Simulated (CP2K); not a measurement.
# CH6NOSi (SMILES [O]CN[SiH3]) at IPEA1-xTB

What is the vertical electron affinity of CH6NOSi at IPEA1-xTB? The job is set up through an ASE script.

The results are computed with CP2K 2026.2.

3 further runs of the same task are left out: 2 that didn't finish, 1 set aside as unsound or not needed.

### Step 1. The structure to begin with

The species is CH6NOSi (10 atoms), meant as a doublet with charge 0. SMILES: `[O]CN[SiH3]`. The shape is that of a GFN2-xTB optimisation. This is one conformer, not always the lowest.

Bond lengths: O1–C2 1.281 Å, C2–N3 1.434 Å, N3–Si4 1.728 Å, C2–H5 1.126 Å, C2–H6 1.127 Å, N3–H7 1.009 Å, Si4–H8 1.463 Å, Si4–H9 1.467 Å, Si4–H10 1.457 Å. Some angles: O1–C2–N3 117.8°, C2–N3–Si4 126.8°, O1–C2–H5 112.3°, O1–C2–H6 112.3°, N3–C2–H5 106.9°, N3–C2–H6 106.2°, C2–N3–H7 111.3°, Si4–N3–H7 121.4°, N3–Si4–H8 106.9°, N3–Si4–H9 110.7°.

### Step 2. Energy and forces at IPEA1-xTB

The input, run.py:

```python
import numpy as np
from ase import Atoms
from ase.calculators.cp2k import CP2K

atoms = Atoms(['O', 'C', 'N', 'Si', 'H', 'H', 'H', 'H', 'H', 'H'],
              positions=[(-2.492610, 0.433070, 0.081960),
                         (-1.338170, -0.029700, 0.389740),
                         (-0.243920, 0.262670, -0.490470),
                         (1.426940, -0.081750, -0.214190),
                         (-1.016990, 0.278630, 1.423470),
                         (-1.346960, -1.149570, 0.518340),
                         (-0.542660, 0.824010, -1.273530),
                         (1.500310, -1.451950, 0.294540),
                         (1.986600, 0.836820, 0.783540),
                         (2.067460, 0.077780, -1.513400)])
atoms.set_cell([14.6, 12.3, 12.9])
atoms.center()
template = """
&FORCE_EVAL
   METHOD Quickstep
   &DFT
      CHARGE 0
      MULTIPLICITY 2
      UKS T
      ! Quickstep
      &QS
         METHOD XTB
         EPS_DEFAULT 1.0E-10
         &XTB
            GFN_TYPE TBLITE
            &TBLITE
               METHOD IPEA1
            &END TBLITE
            CHECK_ATOMIC_CHARGES F
         &END XTB
      &END QS
      ! isolated system
      &POISSON
         PERIODIC NONE
         POISSON_SOLVER ANALYTIC
      &END POISSON
      ! SCF settings
      &SCF
         SCF_GUESS ATOMIC
         EPS_SCF 1.0E-06
         MAX_SCF 150
         ADDED_MOS 4
         &DIAGONALIZATION
            ALGORITHM STANDARD
         &END DIAGONALIZATION
         &MIXING
            METHOD DIRECT_P_MIXING
            ALPHA 0.4
         &END MIXING
         &SMEAR ON
            METHOD FERMI_DIRAC
            ELECTRONIC_TEMPERATURE [K] 300
         &END SMEAR
      &END SCF
      &PRINT
         &MOMENTS
            PERIODIC F
            REFERENCE COM
            MAX_MOMENT 1
         &END MOMENTS
         &MO ON
            ENERGIES T
            OCCUPATION_NUMBERS T
            NDIGITS 6
            &EACH
               QS_SCF 0
            &END EACH
            ADD_LAST NUMERIC
         &END MO
         &HIRSHFELD OFF
         &END HIRSHFELD
      &END PRINT
   &END DFT
   ! structure
   &SUBSYS
   &END SUBSYS
&END FORCE_EVAL
"""
cp2k = CP2K(command="cp2k.psmp -s", label="calc", inp=template, basis_set=None, basis_set_file=None, potential_file=None, pseudo_potential=None, xc=None, cutoff=None, max_scf=None, charge=None, uks=False,
            force_eval_method=None, print_level="LOW", poisson_solver=None, stress_tensor=False)
atoms.calc = cp2k
print("E / eV:", round(atoms.get_potential_energy(), 6))
forces = atoms.get_forces()
print(np.array2string(forces, precision=5, suppress_small=True))
print("largest force / (eV/A): %.4f" % np.linalg.norm(forces, axis=1).max())
```

Command:

```bash
$ OMP_NUM_THREADS=1 python run.py
```

What it wrote:

```text
E / eV: -440.443931
[[-0.38076  0.19641 -0.16619]
 [-0.49696 -0.50456  0.78188]
 [ 1.42746  0.00187 -0.17338]
 [ 0.3604  -0.08837  0.09456]
 [-0.10399 -0.25237 -0.20055]
 [ 0.01553  0.33749  0.16434]
 [-0.4163   0.21461 -0.32567]
 [ 0.01684  0.69628 -0.27676]
 [-0.21249 -0.50552 -0.54578]
 [-0.20972 -0.09583  0.64755]]
largest force / (eV/A): 1.4379
```

calc.out:

```text
CP2K| version string:                                       CP2K version 2026.2
 CP2K| Input file name                                                  calc.inp

 GLOBAL| Basis set file name                                           BASIS_SET
 GLOBAL| Potential file name                                           POTENTIAL
 GLOBAL| Coordinate file name                                      __STD_INPUT__
 GLOBAL| Method name                                                        CP2K
 GLOBAL| Project name                                                       calc
 GLOBAL| Run type                                                   ENERGY_FORCE
 GLOBAL| FFT library                                                       FFTW3
 GLOBAL| Diagonalization library                                       ScaLAPACK
 GLOBAL| Global print level                                                  LOW
 GLOBAL| Total number of message passing processes                             1
 GLOBAL| Number of threads for this process                                    1
 GLOBAL| CPU model name                                                  UNKNOWN

 GENERATE|  Preliminary Number of Bonds generated:                             0
 GENERATE|  Achieved consistency in connectivity generation.

 *** WARNING in qs_kind_types.F:2330 :: Information provided in the input ***
 *** file regarding BASIS for KIND <O> will be ignored!                   ***

 *** WARNING in qs_kind_types.F:2330 :: Information provided in the input ***
 *** file regarding BASIS for KIND <C> will be ignored!                   ***

 *** WARNING in qs_kind_types.F:2330 :: Information provided in the input ***
 *** file regarding BASIS for KIND <N> will be ignored!                   ***

 *** WARNING in qs_kind_types.F:2330 :: Information provided in the input ***
 *** file regarding BASIS for KIND <Si> will be ignored!                  ***

 *** WARNING in qs_kind_types.F:2330 :: Information provided in the input ***
 *** file regarding BASIS for KIND <H> will be ignored!                   ***

                  #####   #####        #     #   #     #       #
                 #     # #     #      #    ##### #     #   # #####  ####
                 #     # #           #       #   ###   #       #   #    #
                 #     #  #####     #        #   #  #  #   #   #   ######
                 #   # #       #   #         #   #   # #   #   #   #
                 #    #  #     #  #          #   #  #  # # #   #    #   #
                  #### #  #####  #           #   ###   ##  #   #     ###

                                   IPEA1-xTB
                                 Version 0.0

 TOTAL NUMBERS AND MAXIMUM NUMBERS

  Total number of            - Atomic kinds:                                   5
                             - Atoms:                                         10
                             - Shell sets:                                    24
                             - Shells:                                        24
                             - Primitive Cartesian functions:                145
                             - Cartesian basis functions:                     37
                             - Spherical basis functions:                     36

  Maximum angular momentum of the orbital basis functions:                     2

 SCF PARAMETERS         Density guess:                                    ATOMIC
                        --------------------------------------------------------
                        max_scf:                                             150
                        max_scf_history:                                       0
                        max_diis:                                              4
                        --------------------------------------------------------
                        eps_scf:                                        1.00E-06
                        eps_scf_history:                                0.00E+00
                        eps_diis:                                       1.00E-01
                        eps_eigval:                                     1.00E-05
                        --------------------------------------------------------
                        level_shift [a.u.]:                             0.000000
                        added MOs                                        23    4
                        --------------------------------------------------------
                        Mixing method:                           DIRECT_P_MIXING
                        --------------------------------------------------------
                        Smear method:                                FERMI_DIRAC
                        Electronic temperature [K]:                        300.0
                        Electronic temperature [a.u.]:                  9.50E-04
                        Accuracy threshold:                             1.00E-10
                        --------------------------------------------------------
                        No outer SCF

 Extrapolation method: initial_guess

 Spin 1

 Number of electrons:                                                         13
 Number of occupied orbitals:                                                 13
 Number of molecular orbitals:                                                36

 Spin 2

 Number of electrons:                                                         12
 Number of occupied orbitals:                                                 12
 Number of molecular orbitals:                                                16

 Number of orbital functions:                                                 36
 Number of independent orbital functions:                                     36

 SCF WAVEFUNCTION OPTIMIZATION

  Step     Update method      Time    Convergence         Total energy    Change
  ------------------------------------------------------------------------------
     1 TBLite/Diag 0.40E+00    0.0     1.23778465       -21.1587551436 -2.12E+01
     2 TBLite/Diag 0.40E+00    0.0     1.21227531       -12.9132170431  8.25E+00
     3 TBLite/Diag 0.40E+00    0.0     0.19732954       -14.3523551214 -1.44E+00
     4 TBLite/Diag 0.40E+00    0.0     0.16660351       -15.6612500027 -1.31E+00
     5 TBLite/Diag 0.40E+00    0.0     0.08353565       -15.5995297953  6.17E-02
     6 TBLite/Diag 0.40E+00    0.0     0.01416289       -15.6198974017 -2.04E-02
     7 TBLite/Diag 0.40E+00    0.0     0.08397001       -15.9315477075 -3.12E-01
     8 TBLite/Diag 0.40E+00    0.0     0.05677745       -16.0389008880 -1.07E-01
     9 TBLite/Diag 0.40E+00    0.0     0.01818678       -16.0419265152 -3.03E-03
    10 TBLite/Diag 0.40E+00    0.0     0.03849832       -16.0800371679 -3.81E-02
    11 TBLite/Diag 0.40E+00    0.0     0.21406790       -16.1501819775 -7.01E-02
    12 TBLite/Diag 0.40E+00    0.0     0.00880812       -16.1489101074  1.27E-03
    13 TBLite/Diag 0.40E+00    0.0     0.06786572       -16.1841224310 -3.52E-02
    14 TBLite/Diag 0.40E+00    0.0     0.00561196       -16.1848099227 -6.87E-04
    15 TBLite/Diag 0.40E+00    0.0     0.02089692       -16.1819107595  2.90E-03
    16 TBLite/Diag 0.40E+00    0.0     0.01496847       -16.1850849430 -3.17E-03
    17 TBLite/Diag 0.40E+00    0.0     0.00785672       -16.1857520329 -6.67E-04
    18 TBLite/Diag 0.40E+00    0.0     0.00797228       -16.1859970405 -2.45E-04
    19 TBLite/Diag 0.40E+00    0.0     0.00228399       -16.1860125946 -1.56E-05
    20 TBLite/Diag 0.40E+00    0.0     0.00054252       -16.1860158752 -3.28E-06
    21 TBLite/Diag 0.40E+00    0.0     0.00034606       -16.1860165665 -6.91E-07
    22 TBLite/Diag 0.40E+00    0.0     0.00012009       -16.1860170164 -4.50E-07
    23 TBLite/Diag 0.40E+00    0.0     0.00044598       -16.1860173311 -3.15E-07
    24 TBLite/Diag 0.40E+00    0.0     0.00004716       -16.1860173365 -5.44E-09
    25 TBLite/Diag 0.40E+00    0.0     0.00002469       -16.1860173379 -1.38E-09
    26 TBLite/Diag 0.40E+00    0.0     0.00001377       -16.1860173393 -1.42E-09
    27 TBLite/Diag 0.40E+00    0.0     0.00000900       -16.1860173393 -1.83E-11
    28 TBLite/Diag 0.40E+00    0.0     0.00000527       -16.1860173394 -4.12E-11
    29 TBLite/Diag 0.40E+00    0.0     0.00000065       -16.1860173394 -1.21E-12

  *** SCF run converged in    29 steps ***

  Core Hamiltonian energy:                                    -16.38058217534101
  Repulsive potential energy:                                   0.16258682060637
  Electrostatic energy:                                         0.04079536650074
  Self-consistent dispersion energy:                            0.00000000000000
  Non-self consistent dispersion energy:                       -0.00282385876690
  Correction for halogen bonding:                               0.00000000000000
  Electronic entropic energy:                                  -0.00000041308036
  Fermi energy:                                                -0.40142731996755

  Total energy:                                               -16.18601733937778
  Total energy (extrapolated to T->0):                        -16.18601713283761

 TB_DIPOLE| Dipole type                                             non-periodic
 TB_DIPOLE| Ref. Point [Bohr]      13.78416971      12.38583222      12.10847295
 TB_DIPOLE| Moment [a.u.]           0.68581651      -0.25438711       0.15443931
 TB_DIPOLE| Moment [Debye]          1.74317152      -0.64658747       0.39254554
 TB_DIPOLE| Derivative [a.u.]       0.00000000       0.00000000       0.00000000

 MO| ALPHA EIGENVALUES AND OCCUPATION NUMBERS
 MO|
 MO|  Index      Eigenvalue [a.u.]        Eigenvalue [eV]             Occupation
 MO|      1              -1.003366             -27.302984               1.000000
 MO|      2              -0.942797             -25.654821               1.000000
 MO|      3              -0.756532             -20.586291               1.000000
 MO|      4              -0.682077             -18.560260               1.000000
 MO|      5              -0.632227             -17.203784               1.000000
 MO|      6              -0.611473             -16.639031               1.000000
 MO|      7              -0.598245             -16.279068               1.000000
 MO|      8              -0.531507             -14.463029               1.000000
 MO|      9              -0.494645             -13.459984               1.000000
 MO|     10              -0.483272             -13.150499               1.000000
 MO|     11              -0.463510             -12.612746               1.000000
 MO|     12              -0.448860             -12.214100               1.000000
 MO|     13              -0.411793             -11.205470               0.999982
 MO|     14              -0.236993              -6.448905               0.000000
 MO|     15              -0.188839              -5.138570               0.000000
 MO|     16              -0.178911              -4.868404               0.000000
[... 12 lines of this table left out ...]
 MO|     29               0.966708              26.305452               0.000000
 MO|     30               1.192606              32.452456               0.000000
 MO|     31               1.243945              33.849468               0.000000
 MO|     32               1.428850              38.880980               0.000000
 MO|     33               3.207995              87.293987               0.000000
 MO|     34               5.783640             157.380844               0.000000
 MO|     35               6.602169             179.654151               0.000000
 MO|     36              44.914069            1222.173961               0.000000
 MO| Sum:                                                              12.999982
 MO| E(Fermi):           -0.401427 a.u.        -10.923393 eV

 MO| BETA EIGENVALUES AND OCCUPATION NUMBERS
 MO|
 MO|  Index      Eigenvalue [a.u.]        Eigenvalue [eV]             Occupation
 MO|      1              -0.990085             -26.941588               1.000000
 MO|      2              -0.929809             -25.301381               1.000000
 MO|      3              -0.744664             -20.263336               1.000000
 MO|      4              -0.679435             -18.488374               1.000000
 MO|      5              -0.619534             -16.858365               1.000000
 MO|      6              -0.602734             -16.401215               1.000000
 MO|      7              -0.584759             -15.912108               1.000000
 MO|      8              -0.520830             -14.172508               1.000000
 MO|      9              -0.490484             -13.346750               1.000000
 MO|     10              -0.482692             -13.134707               1.000000
 MO|     11              -0.454452             -12.366281               1.000000
 MO|     12              -0.424856             -11.560915               1.000000
 MO|     13              -0.391061             -10.641315               0.000018
 MO|     14              -0.227577              -6.192677               0.000000
 MO|     15              -0.186742              -5.081519               0.000000
 MO|     16              -0.177468              -4.829138               0.000000
 MO| Sum:                                                              12.000018
 MO| E(Fermi):           -0.401427 a.u.        -10.923393 eV

 ENERGY| Total FORCE_EVAL ( QS ) energy [hartree]            -16.186017339377784

 -------------------------------------------------------------------------------
 -                                                                             -
 -                                T I M I N G                                  -
 -                                                                             -
 -------------------------------------------------------------------------------
 SUBROUTINE                       CALLS  ASD         SELF TIME        TOTAL TIME
                                MAXIMUM       AVERAGE  MAXIMUM  AVERAGE  MAXIMUM
 CP2K                                 1  1.0    0.082    0.082    0.258    0.258
 qs_forces                            1  2.0    0.000    0.000    0.153    0.153
 qs_energies                          1  3.0    0.000    0.000    0.140    0.140
 scf_env_do_scf                       1  4.0    0.000    0.000    0.131    0.131
 scf_env_do_scf_inner_loop           29  5.0    0.006    0.006    0.131    0.131
 qs_scf_new_mos                      29  6.0    0.001    0.001    0.110    0.110
 cp_dbcsr_plus_fm_fm_t               62  7.9    0.001    0.001    0.059    0.059
 calculate_dm_sparse                 60  7.0    0.001    0.001    0.058    0.058
 dbcsr_multiply_generic              62  8.9    0.003    0.003    0.043    0.043
 copy_dbcsr_to_fm                   116  7.5    0.001    0.001    0.023    0.023
 make_m2s                           124  9.9    0.001    0.001    0.021    0.021
 eigensolver                         59  7.0    0.003    0.003    0.020    0.020
 dbcsr_complete_redistribute        239  9.2    0.012    0.012    0.020    0.020
 qs_diis_b_step                      28  7.0    0.001    0.001    0.019    0.019
 cp_fm_syevd                         59  8.0    0.015    0.015    0.015    0.015
 -------------------------------------------------------------------------------

 -------------------------------------------------------------------------------
```

Run time: 1.5 s. Hardware: 1 thread of Arm Neoverse N1, shared host; peak memory 0.14 GiB.

(Continued in part 2 of 2.)
